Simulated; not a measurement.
**O: energies, forces and stress near the listed structure**

How do energy, forces, pressure and gap of O change under moves of single atoms, distortions that keep the symmetry? Each case is one self-consistent run.

Program: an electronic-structure code. Level of theory: DFT PBEsol, scalar-relativistic, plane waves, PAW. These are calculated values, not measurements.

1 further run of the same task is left out (set aside as unsound or not needed).

**1. The starting structure**

The structure is tetragonal, space group P4_12_12 (No. 92). Conventional cell: a = 4.706 Å, b = 4.706 Å, c = 4.989 Å, α = 90.00°, β = 90.00°, γ = 90.00°. Around O (site symmetry 1) lie 1 O at 1.29 Å. O (site symmetry 2) has 2 O at 1.29 Å as nearest neighbours.

As a file:

```
O
1.0
     4.70600    0.00000    0.00000
     0.00000    4.70600    0.00000
     0.00000    0.00000    4.98887
O
12
Direct
  0.59557 0.26497 0.50712
  0.40443 0.73503 0.00712
  0.76497 0.90443 0.25712
  0.23503 0.09557 0.75712
  0.73503 0.40443 0.99288
  0.26497 0.59557 0.49288
  0.90443 0.76497 0.74288
  0.09557 0.23503 0.24288
  0.96935 0.03065 0.75000
  0.03065 0.96935 0.25000
  0.53065 0.53065 0.50000
  0.46935 0.46935 0.00000
```

The structure comes from the Materials Project (structure only).

**2. A change within the space group**

The change: strain xx, yy, zz, yz, xz, xy = +2.1, +2.1, -3.9, +0.0, +0.0, +0.0 %; atoms moved by 0.15 Å root mean square, at most 0.24 Å.

The input, input.yaml:

```yaml
crystal:
  lattice:
    - [4.8036505208, 0.0, 0.0]
    - [0.0, 4.8036505208, 0.0]
    - [0.0, 0.0, 4.7930558918]
  atoms:
    - { symbol: O, position: [0.590812257, 0.2652187425, 0.4954785624] }
    - { symbol: O, position: [0.409187743, 0.7347812575, -0.0045214376] }
    - { symbol: O, position: [0.7652187425, 0.909187743, 0.2454785624] }
    - { symbol: O, position: [0.2347812575, 0.090812257, 0.7454785624] }
    - { symbol: O, position: [0.7347812575, 0.409187743, 1.0045214376] }
    - { symbol: O, position: [0.2652187425, 0.590812257, 0.5045214376] }
    - { symbol: O, position: [0.909187743, 0.7652187425, 0.7545214376] }
    - { symbol: O, position: [0.090812257, 0.2347812575, 0.2545214376] }
    - { symbol: O, position: [1.006079176, -0.006079176, 0.75] }
    - { symbol: O, position: [-0.006079176, 1.006079176, 0.25] }
    - { symbol: O, position: [0.493920824, 0.493920824, 0.5] }
    - { symbol: O, position: [0.506079176, 0.506079176, 0.0] }
basis:
  ecutwfc: 420
kpoints:
  mp_grid: { grid: [6, 6, 6] }
hamiltonian:
  xc: pbesol
scf:
  occupations: { method: gaussian, width: 0.02 }
output:
  forces: true
  stress: true
  eigenvalues: true
  populations: true
```

The run is started by

```console
$ dft run input.yaml --threads 2 --pin off --max-ram 3584MiB --backend cpu --events-out ev --progress --plain --runs-dir out
```

What it wrote, shortened:

```text
Warning: RAYON_NUM_THREADS=2 ignored (pool sized by the plan → 2); use --threads N
[...]
Pseudopotentials: kind: paw
Pseudopotential: O, paw, valence charge 6, recommended cutoff 420 eV (normal), O.paw
Functional definition: PBEsol
[...]
Crystal: 12 atoms, lattice volume = 110.600 Å³
Basis set: ecut = 420 eV, 2109 PW (Γ), exchange–correlation on 72×72×72 points (8 copies of the dense FFT grid, shifted against one another)
Bands: 48, of which v1, the nominal top of the filled ones, is band 36 counted from 1 (35 counted from 0)
Symmetry: 8 space group operations
Space group: P41212 (ITA 92), of the structure as read, at distance tolerance 4.8e-5 Å
k-points: 40 of 216 (time reversal used)
[...]
SCF iter   1: F=—  HF=-6688.655206 eV  |F-HF|=—  |Δ(HF+E_count)|=         —  Δρ=2.18e-2  dr2=2.94e-1  ethr=1.77e-3  ⟨swp⟩=6.5  Hψ=7880  notcnv=0  defer=8
[...]
SCF iter   7: F=-6688.594114 eV  HF=-6688.594114 eV  |F-HF|=9.04e-8  |Δ(HF+E_count)|=   2.23e-6  Δρ=8.10e-6  dr2=5.59e-8  ethr=1.39e-10  ⟨swp⟩=9.6  Hψ=9970  notcnv=0
[...]
SCF converged after 7 iterations
Free energy (F): -6688.594114 eV
[...]
E sigma→0 (E₀):  -6688.594114 eV
Fermi energy:    4.858869 eV
[...]
--- Forces (eV/Å), atoms counted from 1 ---
  atom   1  O     -0.43887134    -5.19538215     0.38607636
  atom   2  O      0.43887134     5.19538215     0.38607636
  atom   3  O     -5.19538215     0.43887134     0.38607636
  atom   4  O      5.19538215    -0.43887134     0.38607636
  atom   5  O      5.19538215     0.43887134    -0.38607636
  atom   6  O     -5.19538215    -0.43887134    -0.38607636
  atom   7  O      0.43887134    -5.19538215    -0.38607636
  atom   8  O     -0.43887134     5.19538215    -0.38607636
[...]
--- Stress (GPa, compression-positive) ---
       46.628893       0.000000       0.000000
        0.000000      46.628893       0.000000
        0.000000       0.000000      23.128702
  P = ⅓ Tr σ = 38.7955 GPa (387.955 kbar)
--- Band table (eV; the first three rows and the last of 40) ---
[...]
--- Löwdin populations: 12 sites ---
  site symbol       q [e]
     0      O      6.1190
     1      O      6.1190
     2      O      6.1190
     3      O      6.1190
     4      O      6.1190
     5      O      6.1190
     6      O      6.1190
     7      O      6.1190
     8      O      5.5823
     9      O      5.5823
    10      O      5.5823
    11      O      5.5823
  spilling = 0.009980 (of n_electrons = 72.000000)
```

It took 24 s on 2 threads of Arm Neoverse N1, shared host; peak memory 0.42 GiB.

Site by site:

| atom | Löwdin electrons |
| --- | --- |
| O1 | 6.12 |
| O2 | 6.12 |
| O3 | 6.12 |
| O4 | 6.12 |
| O5 | 6.12 |
| O6 | 6.12 |
| O7 | 6.12 |
| O8 | 6.12 |
| O9 | 5.58 |
| O10 | 5.58 |
| O11 | 5.58 |
| O12 | 5.58 |

The Löwdin counts miss 0.72 of the 72 electrons, which the atomic orbitals do not span, so they are no charges.

**3. Variant: mixing.algorithm broyden, mixing.beta 0.7**

Changes to input.yaml since step 2:

```diff
@@ -26,6 +26,6 @@
   occupations: { method: gaussian, width: 0.02 }
+  mixing: { algorithm: broyden, beta: 0.7 }
 output:
   forces: true
+  eigenvalues: true
   stress: true
-  eigenvalues: true
-  populations: true
```

The run is started by

```console
$ dft run input.yaml --threads 2 --pin off --max-ram 3584MiB --backend cpu --events-out ev --progress --plain --runs-dir out
```

What it wrote, shortened:

```text
Warning: RAYON_NUM_THREADS=2 ignored (pool sized by the plan → 2); use --threads N
[...]
[... 3 set-up lines as earlier in the session ...]
[...]
Crystal: 12 atoms, lattice volume = 110.600 Å³
Basis set: ecut = 420 eV, 2109 PW (Γ), exchange–correlation on 72×72×72 points (8 copies of the dense FFT grid, shifted against one another)
Bands: 48, of which v1, the nominal top of the filled ones, is band 36 counted from 1 (35 counted from 0)
[... 2 set-up lines as earlier in the session ...]
k-points: 40 of 216 (time reversal used)
[...]
SCF iter   1: F=—  HF=-6688.655101 eV  |F-HF|=—  |Δ(HF+E_count)|=         —  Δρ=2.18e-2  dr2=2.94e-1  ethr=1.77e-3  ⟨swp⟩=6.5  Hψ=7880  notcnv=0  defer=8
[...]
Free energy (F): -6688.594114 eV
[...]
E sigma→0 (E₀):  -6688.594114 eV
Fermi energy:    4.858925 eV
[...]
--- Forces (eV/Å), atoms counted from 1 ---
  atom   1  O     -0.43884257    -5.19543153     0.38607277
  atom   2  O      0.43884257     5.19543153     0.38607277
  atom   3  O     -5.19543153     0.43884257     0.38607277
  atom   4  O      5.19543153    -0.43884257     0.38607277
  atom   5  O      5.19543153     0.43884257    -0.38607277
  atom   6  O     -5.19543153    -0.43884257    -0.38607277
  atom   7  O      0.43884257    -5.19543153    -0.38607277
  atom   8  O     -0.43884257     5.19543153    -0.38607277
[...]
--- Stress (GPa, compression-positive) ---
       46.628825       0.000000       0.000000
        0.000000      46.628825       0.000000
        0.000000       0.000000      23.128462
  P = ⅓ Tr σ = 38.7954 GPa (387.954 kbar)
--- Band table (eV; the first three rows and the last of 40) ---
[...]
```

Wall time 19 s (2 threads of Arm Neoverse N1, shared host); peak memory 0.4 GiB.

| run | ending | energy change | pressure (GPa) | gap (eV) | force (eV/Å) | cycles | time |
| --- | --- | --- | --- | --- | --- | --- | --- |
| step 2 | converged | 0 | 38.8 | 0.55 | 8.31 | 7 | 24 s |
| variant | converged | 0.0 meV/atom | 38.8 | 0.55 | 8.31 | 8 | 19 s |

The changed mixing doesn't alter the result here (within 0.5 meV/atom). Cost: 8 SCF cycles against 7.

**4. One atom moved**

Against the listed cell: atom 4 (O) moved by 0.04 Å.

The input, input.yaml:

```yaml
crystal:
  lattice:
    - [4.706001, 0.0, 0.0]
    - [0.0, 4.706001, 0.0]
    - [0.0, 0.0, 4.988869]
  atoms:
    - { symbol: O, position: [0.595569, 0.264971, 0.507117] }
    - { symbol: O, position: [0.404431, 0.735029, 0.007117] }
    - { symbol: O, position: [0.764971, 0.904431, 0.257117] }
    - { symbol: O, position: [0.2381122973, 0.0886926734, 0.7626693607] }
    - { symbol: O, position: [0.735029, 0.404431, 0.992883] }
    - { symbol: O, position: [0.264971, 0.595569, 0.492883] }
    - { symbol: O, position: [0.904431, 0.764971, 0.742883] }
    - { symbol: O, position: [0.095569, 0.235029, 0.242883] }
    - { symbol: O, position: [0.96935, 0.03065, 0.75] }
    - { symbol: O, position: [0.03065, 0.96935, 0.25] }
    - { symbol: O, position: [0.53065, 0.53065, 0.5] }
    - { symbol: O, position: [0.46935, 0.46935, 0.0] }
basis:
  ecutwfc: 420
kpoints:
  mp_grid: { grid: [6, 6, 6] }
hamiltonian:
  xc: pbesol
scf:
  occupations: { method: gaussian, width: 0.02 }
output:
  forces: true
  stress: true
  eigenvalues: true
```

The run is started by

```console
$ dft run input.yaml --threads 2 --pin off --max-ram 3584MiB --backend cpu --events-out ev --progress --plain --runs-dir out
```

What it wrote, shortened:

```text
Warning: RAYON_NUM_THREADS=2 ignored (pool sized by the plan → 2); use --threads N
[...]
[... 3 set-up lines as earlier in the session ...]
[...]
Crystal: 12 atoms, lattice volume = 110.486 Å³
Basis set: ecut = 420 eV, 2161 PW (Γ), exchange–correlation on 64×64×72 points (8 copies of the dense FFT grid, shifted against one another)
Bands: 48, of which v1, the nominal top of the filled ones, is band 36 counted from 1 (35 counted from 0)
Symmetry: 1 space group operations
Space group: P1 (ITA 1), of the structure as read, at distance tolerance 4.8e-5 Å
k-points: 112 of 216 (time reversal used)
[...]
SCF iter   1: F=—  HF=-6692.264211 eV  |F-HF|=—  |Δ(HF+E_count)|=         —  Δρ=2.52e-2  dr2=3.20e-1  ethr=1.77e-3  ⟨swp⟩=6.6  Hψ=20365  notcnv=0
[...]
SCF iter  11: F=-6692.187123 eV  HF=-6692.187123 eV  |F-HF|=2.94e-8  |Δ(HF+E_count)|=   1.04e-7  Δρ=9.68e-6  dr2=7.63e-8  ethr=1.39e-10  ⟨swp⟩=9.0  Hψ=18592  notcnv=0
[...]
SCF converged after 11 iterations
Free energy (F): -6692.187123 eV
[...]
E sigma→0 (E₀):  -6692.187123 eV
Fermi energy:    4.035168 eV
[...]
--- Forces (eV/Å), atoms counted from 1 ---
  atom   1  O     -0.43777325     0.83092192     0.09160479
  atom   2  O      0.41176222    -0.84591339     0.13648813
  atom   3  O      0.83204525     0.39864807     0.07890639
  atom   4  O     -1.02763397    -0.09221598    -0.13167432
  atom   5  O     -0.80675882     0.40291879    -0.09119889
  atom   6  O      0.80020210    -0.43448022    -0.04430302
  atom   7  O      0.20226445     0.89070865    -0.09078924
  atom   8  O     -0.38781085    -0.83535625    -0.03350216
[...]
--- Stress (GPa, compression-positive) ---
        8.105745       0.201814       0.034714
        0.201815       8.457497      -0.000410
        0.034714      -0.000410      23.303273
  P = ⅓ Tr σ = 13.2888 GPa (132.888 kbar)
--- Band table (eV; the first three rows and the last of 112) ---
[...]
```

Run time: 55 s. Hardware: 2 threads of Arm Neoverse N1, shared host; peak memory 0.61 GiB.

**5. Results**

| step | case | energy (meV/atom) | pressure (GPa) | largest force (eV/Å) | gap on the mesh (eV) |
| --- | --- | --- | --- | --- | --- |
|  | listed cell, run earlier | 0 | 13.4 | 0.92 | 0.77 |
| 2 | a change within the space group | +299.9 | 38.8 | 8.31 | 0.55 |
| 4 | one atom moved | +0.5 | 13.3 | 1.38 | 0.74 |

Energies are counted from the listed cell, with the smearing taken to zero. 

At the listed geometry the pressure is 13.4 GPa and the largest force 0.92 eV/Å: not this functional's equilibrium. The lowest comparable point ties with the listed cell within 3 meV/atom. The costliest is step 2, at 300 meV/atom. Among the distorted cells of the listed formula and level the largest force, 8.31 eV/Å, comes in step 2, shared by 4 atoms. Among the distorted cells of the listed formula and level the gap runs from 0.55 eV to 0.74 eV.

These are semilocal Kohn-Sham gaps, which aren't the measured quantity. Such gaps usually fall short of the measured ones.
